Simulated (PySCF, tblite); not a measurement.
# C₃H₉FGeO: geometry, infrared bands and NMR shifts

Aim: predict the infrared bands and NMR shifts of C₃H₉FGeO (`OC[C@H](F)[CH2][GeH3]`).

The runs use tblite 0.8.0 and PySCF 2.14.0, with density-fitted response routines of our own; the level of theory stands in each step. All values are computed, except where a source is named. Atoms count from 0, in the outputs and in this text.

## (1) The starting structure

15 atoms, charge 0, multiplicity 1; geometry from: force field or distance geometry start.

Bonds of the start (Å): O0–C1 1.40, C1–C2 1.53, C2–F3 1.39, C2–C4 1.54, C4–Ge5 1.95, O0–H6 1.00, C1–H7 1.11, C1–H8 1.09, C2–H9 1.10, C4–H10 1.11, C4–H11 1.09, Ge5–H12 1.56, Ge5–H13 1.52, Ge5–H14 1.56.

## (2) Relaxing the molecule with GFN2-xTB

The job: settings as JSON, then the geometry in Å.

```
{"job": {"kind": "relax", "xc": "GFN2-xTB", "basis": "xTB"}, "charge": 0, "multiplicity": 1}
O      1.312100     1.247000     1.054300
C      1.256000     0.740900    -0.254800
C      0.930500    -0.744900    -0.132600
F      0.854400    -1.338100    -1.391600
C     -0.403100    -0.913800     0.625700
Ge    -1.734100     0.039200    -0.434200
H      0.420400     1.653100     1.247800
H      0.500000     1.283800    -0.855000
H      2.246100     0.828000    -0.705700
H      1.752800    -1.223800     0.411800
H     -0.682200    -1.989900     0.660100
H     -0.272600    -0.471600     1.616300
H     -1.773200     1.560900    -0.105800
H     -3.131200    -0.553800    -0.355600
H     -1.280400    -0.108900    -1.919600
```

Started as:

```bash
$ OMP_NUM_THREADS=1 python probes_run.py task.json out
```

This one command runs all jobs of the session in turn.

What it wrote:

```text
step      E/eV     max force
  0    -590.68729    1.562
  1    -590.78183    0.783
  2    -590.83475    0.703
  3    -590.87048    0.435
  4    -590.88959    0.479
  5    -590.91114    0.340
  6    -590.92598    0.496
  7    -590.94947    0.499
  8    -590.96655    0.399
  9    -590.97747    0.233
 10    -590.98300    0.199
 11    -590.98737    0.227
 12    -590.99213    0.236
 13    -590.99715    0.185
 14    -591.00183    0.159
 15    -591.00603    0.179
 16    -591.00949    0.144
 17    -591.01201    0.113
 18    -591.01387    0.117
 19    -591.01571    0.132
 20    -591.01796    0.135
 21    -591.02016    0.105
 22    -591.02161    0.091
 23    -591.02240    0.062
 24    -591.02295    0.058
 25    -591.02337    0.049
 26    -591.02368    0.050
 27    -591.02393    0.045
 28    -591.02424    0.049
 29    -591.02465    0.054
 30    -591.02503    0.046
 31    -591.02522    0.030
 32    -591.02531    0.023
 33    -591.02539    0.025
 34    -591.02552    0.032
 35    -591.02565    0.029
 36    -591.02575    0.024
 37    -591.02580    0.024
 38    -591.02586    0.021
 39    -591.02596    0.030
 40    -591.02611    0.038
 41    -591.02629    0.040
 42    -591.02646    0.030
 43    -591.02663    0.032
 44    -591.02682    0.037
 45    -591.02700    0.037
 46    -591.02719    0.036
 47    -591.02738    0.030
 48    -591.02762    0.042
 49    -591.02792    0.048
 50    -591.02821    0.043
 51    -591.02841    0.037
 52    -591.02857    0.036
 53    -591.02873    0.032
 54    -591.02890    0.034
 55    -591.02904    0.027
 56    -591.02912    0.020
 57    -591.02918    0.018
 58    -591.02923    0.018
 59    -591.02929    0.018
 60    -591.02934    0.019
 61    -591.02938    0.017
 62    -591.02940    0.012
 63    -591.02942    0.011
 64    -591.02943    0.008
```

Along the way: (not every step is listed)

```tsv
step	energy from step 0 (eV)	largest force (eV/Å)
0	0.0000	1.5617
1	-0.0945	0.7830
2	-0.1475	0.7033
3	-0.1832	0.4353
4	-0.2023	0.4790
5	-0.2239	0.3398
6	-0.2387	0.4961
7	-0.2622	0.4993
8	-0.2793	0.3988
13	-0.3099	0.1845
18	-0.3266	0.1166
23	-0.3351	0.0617
28	-0.3370	0.0495
33	-0.3381	0.0250
38	-0.3386	0.0211
43	-0.3393	0.0320
48	-0.3403	0.0425
53	-0.3414	0.0319
58	-0.3419	0.0185
59	-0.3420	0.0184
60	-0.3421	0.0194
61	-0.3421	0.0171
62	-0.3421	0.0121
63	-0.3421	0.0110
64	-0.3421	0.0078
```

Close pairs (by a distance rule), those that changed most:

```tsv
bond	before (Å)	after (Å)	change (Å)
Ge5–H14	1.560	1.486	-0.074
Ge5–H12	1.557	1.501	-0.056
O0–H6	0.999	0.965	-0.034
C4–Ge5	1.950	1.978	+0.028
C2–C4	1.543	1.517	-0.026
Ge5–H13	1.520	1.494	-0.025
C4–H10	1.112	1.092	-0.021
C1–C2	1.526	1.534	+0.008
```

The end geometry stands in the next job.

## (3) Infrared spectrum with GFN2-xTB

The job: settings as JSON, then the geometry in Å.

```
{"job": {"kind": "ir", "xc": "GFN2-xTB", "basis": "xTB"}, "charge": 0, "multiplicity": 1}
O      1.407735     1.428110     1.052097
C      1.390694     0.773310    -0.183687
C      0.952374    -0.693794    -0.087551
F      0.892894    -1.176264    -1.386628
C     -0.419176    -0.883363     0.532367
Ge    -1.838164    -0.008131    -0.532377
H      0.500774     1.555341     1.354750
H      0.725267     1.276648    -0.902427
H      2.411904     0.817167    -0.570223
H      1.714699    -1.291193     0.429407
H     -0.630859    -1.953806     0.566450
H     -0.407889    -0.529909     1.563655
H     -1.856981     1.474226    -0.295395
H     -3.167847    -0.527259    -0.089907
H     -1.679840    -0.253095    -1.989407
```

What it wrote:

```text
mode    cm-1     km/mol
  1      39.6      1.64
  2      88.6      3.61
  3     131.0      4.46
  4     177.9      2.92
  5     249.7     10.94
  6     340.6     97.04
  7     369.4     26.18
  8     446.2     12.08
  9     472.3     47.07
 10     481.9     41.35
 11     516.4     24.38
 12     656.4     66.46
 13     777.0    233.77
 14     781.9    229.71
 15     856.6     94.99
 16     869.1     12.00
 17     877.5    102.49
 18     975.0    115.74
 19     998.0      7.70
 20    1083.0     21.69
 21    1107.7     97.72
 22    1128.3      8.12
 23    1167.4     16.58
 24    1240.0     26.18
 25    1263.9      7.23
 26    1299.9     25.98
 27    1309.6     35.13
 28    1344.6     30.69
 29    1449.4      2.97
 30    1462.8      3.27
 31    1978.2    213.17
 32    2066.5    443.55
 33    2129.1    363.61
 34    2858.0     47.46
 35    2907.7     68.67
 36    2964.2     31.46
 37    2981.7     14.44
 38    2984.8     24.59
 39    3522.9      8.64
```

Which atoms move in the most intense modes:

```tsv
cm⁻¹	km/mol	atoms
777	233.8	H12 20 %, H13 19 %, C4 17 %, H11 15 %
782	229.7	H14 31 %, H13 17 %, C4 14 %, H12 12 %
878	102.5	H13 39 %, H12 39 %
975	115.7	C2 33 %, F3 22 %, H11 21 %
1108	97.7	C1 29 %, O0 23 %, H11 15 %
1978	213.2	H12 74 %, H13 18 %
2066	443.6	H13 72 %, H12 22 %
2129	363.6	H14 87 %
```

## (4) NMR shieldings: PBE0/pcSseg-1

Settings changed since step 3:

```diff
@@ -1,2 +1,2 @@
-{"job": {"kind": "ir", "xc": "GFN2-xTB", "basis": "xTB"}, "charge": 0, "multiplicity": 1}
+{"job": {"kind": "nmr", "xc": "PBE0", "basis": "pcSseg-1"}, "charge": 0, "multiplicity": 1}
 O      1.407735     1.428110     1.052097
```

Method: GIAO PBE0/pcSseg-1 NMR shielding, non-relativistic, gas phase.

What it wrote:

```text
coarse grid: 55688 points
cycle   1  E = -2370.8248667407  dE = -1.103e-01  |g| = 1.095e+00  |ddm| = 3.372e+00
cycle   2  E = -2370.7336981460  dE =  9.117e-02  |g| = 1.289e+00  |ddm| = 1.399e+00
cycle   3  E = -2370.9475051666  dE = -2.138e-01  |g| = 1.508e-01  |ddm| = 9.348e-01
cycle   4  E = -2370.9508410525  dE = -3.336e-03  |g| = 5.852e-02  |ddm| = 1.153e-01
cycle   5  E = -2370.9512845413  dE = -4.435e-04  |g| = 6.318e-03  |ddm| = 3.964e-02
cycle   6  E = -2370.9512918073  dE = -7.266e-06  |g| = 2.155e-03  |ddm| = 7.151e-03
final grid: 117824 points
cycle   7  E = -2370.9512944728  dE =  6.755e-07  |g| = 2.804e-03  |ddm| = 4.475e-03
cycle   8  E = -2370.9512930069  dE =  1.466e-06  |g| = 3.832e-03  |ddm| = 5.260e-03
cycle   9  E = -2370.9512962848  dE = -3.278e-06  |g| = 2.592e-04  |ddm| = 2.997e-03
cycle  10  E = -2370.9512962954  dE = -1.060e-08  |g| = 2.772e-05  |ddm| = 1.738e-04
cycle  11  E = -2370.9512962955  dE = -1.510e-10  |g| = 4.279e-06  |ddm| = 2.506e-05
converged SCF energy = -2370.9512962955

GIAO shielding tensors (ppm)
atom      isotropic    diamagn.    paramagn.     s11        s22        s33       span
  0 O      313.120     388.855     -75.735    290.063    292.628    356.670     66.607
  1 C      118.239     246.604    -128.365     89.509    110.610    154.597     65.088
  2 C       94.494     245.020    -150.526     59.897     76.097    147.488     87.591
  3 F      381.934     475.809     -93.875    368.610    373.855    403.337     34.727
  4 C      171.198     252.799     -81.600    153.079    169.371    191.144     38.065
  5 Ge    1599.685    2755.905   -1156.220   1550.868   1569.795   1678.391    127.523
  6 H       31.165      33.219      -2.054     21.250     30.923     41.321     20.071
  7 H       28.028      30.895      -2.867     25.333     28.660     30.092      4.760
  8 H       27.592      28.744      -1.153     23.231     27.617     31.928      8.696
  9 H       26.589      29.903      -3.314     23.585     25.433     30.749      7.164
 10 H       29.930      30.781      -0.851     24.343     28.067     37.379     13.036
 11 H       30.468      32.099      -1.630     26.262     28.297     36.846     10.584
 12 H       28.172      29.643      -1.471     21.090     24.010     39.416     18.325
 13 H       28.407      28.962      -0.555     21.703     22.639     40.880     19.176
 14 H       27.984      29.335      -1.351     20.644     24.001     39.305     18.661
```

Wall time 27 s (1 thread of Arm Neoverse V1, shared host); peak memory 0.73 GiB.

Shifts follow as δ = σ(reference) − σ, with reference shieldings (ppm) from runs at the same level and on the same kind of geometry: 1H TMS 31.72, 13C TMS 186.9, 19F CFCl3 170.9, 17O H2O 336.1, 73Ge GeMe4 1331. The references are single molecules in the gas phase, so shifts against H2O, NH3, PH3, H3PO4 or CFCl3 are not on the usual liquid scales and can be off by tens of ppm. Atoms listed in one row are averaged.

```tsv
atoms	environment	σ (ppm)	δ (ppm)
C2	sp3 CH bonded to F	94.5	92.4
C1	sp3 CH2 bonded to O	118.2	68.7
C4	sp3 CH2 bonded to Ge	171.2	15.7
H9	hydrogen on an sp3 CH bonded to F	26.59	5.13
H8	hydrogen on an sp3 CH2 bonded to O	27.59	4.13
H7	hydrogen on an sp3 CH2 bonded to O	28.03	3.69
H12, H13, H14	hydrogen on a germanium bonded to C	28.19	3.53
H10	hydrogen on an sp3 CH2 bonded to Ge	29.93	1.79
H11	hydrogen on an sp3 CH2 bonded to Ge	30.47	1.25
H6	hydrogen on an alcohol oxygen	31.16	0.55
O0	alcohol oxygen	313.1	23.0
F3	fluorine on an sp3 carbon	381.9	-211.0
Ge5	germanium bonded to C, 3 H	1600	-269
```

Charges from the same density, by scheme (e):

```tsv
atoms	Mulliken	IAO	Hirshfeld	ESP fit
O0	-0.45	-0.54	-0.22	-0.61
C1	0.06	-0.06	-0.01	0.11
C2	0.14	0.17	0.05	0.18
F3	-0.34	-0.34	-0.11	-0.27
C4	-0.51	-0.52	-0.16	-0.28
Ge5	0.19	0.46	0.30	0.30
```

Mayer bond orders: O0–C1 0.96, C1–C2 0.99, C2–F3 0.85, C2–C4 1.01, C4–Ge5 0.91.

## (5) What came out

| quantity | value |
| --- | --- |
| strongest single infrared mode (GFN2-xTB) | 2066 cm⁻¹, 444 km/mol |
| zero-point energy (GFN2-xTB) | 69.1 kcal/mol |
| 13C shifts against TMS (PBE0/pcSseg-1) | 92.4, 68.7, 15.7 ppm |
| 1H shifts against TMS (PBE0/pcSseg-1, means over atoms taken as alike) | 5.13, 4.13, 3.69, 3.53, 1.79, 1.25, 0.55 ppm |
| 17O shifts against H2O (PBE0/pcSseg-1) | 23.0 ppm |
| 19F shifts against CFCl3 (PBE0/pcSseg-1) | -211.0 ppm |
| 73Ge shifts against GeMe4 (PBE0/pcSseg-1) | -269 ppm |

What this shows: The optimisation took 64 steps and gained 0.342 eV; among the close pairs (by a distance rule), Ge5–H14 changed most, from 1.560 to 1.486 Å. No mode is imaginary among the 39: a minimum at this level. The strongest single mode, at 2066 cm⁻¹, moves mainly H13. GFN2-xTB is a fitted tight-binding method: band positions and strengths are rough. Its intensities can rank the bands wrongly. C2 (sp3 CH bonded to F) lies farthest downfield among carbon, at 92.4 ppm; deshielded by the electronegative neighbour. The most deshielded hydrogen is H9 (hydrogen on an sp3 CH bonded to F), at 5.13 ppm: its carbon carries F, hence the downfield position. At PBE0/pcSseg-1: The widest tensor belongs to Ge5: span 128 ppm, with a paramagnetic part of -1156 ppm. Spin-orbit coupling is left out, which matters for shieldings and couplings at and beside the heavy atoms.
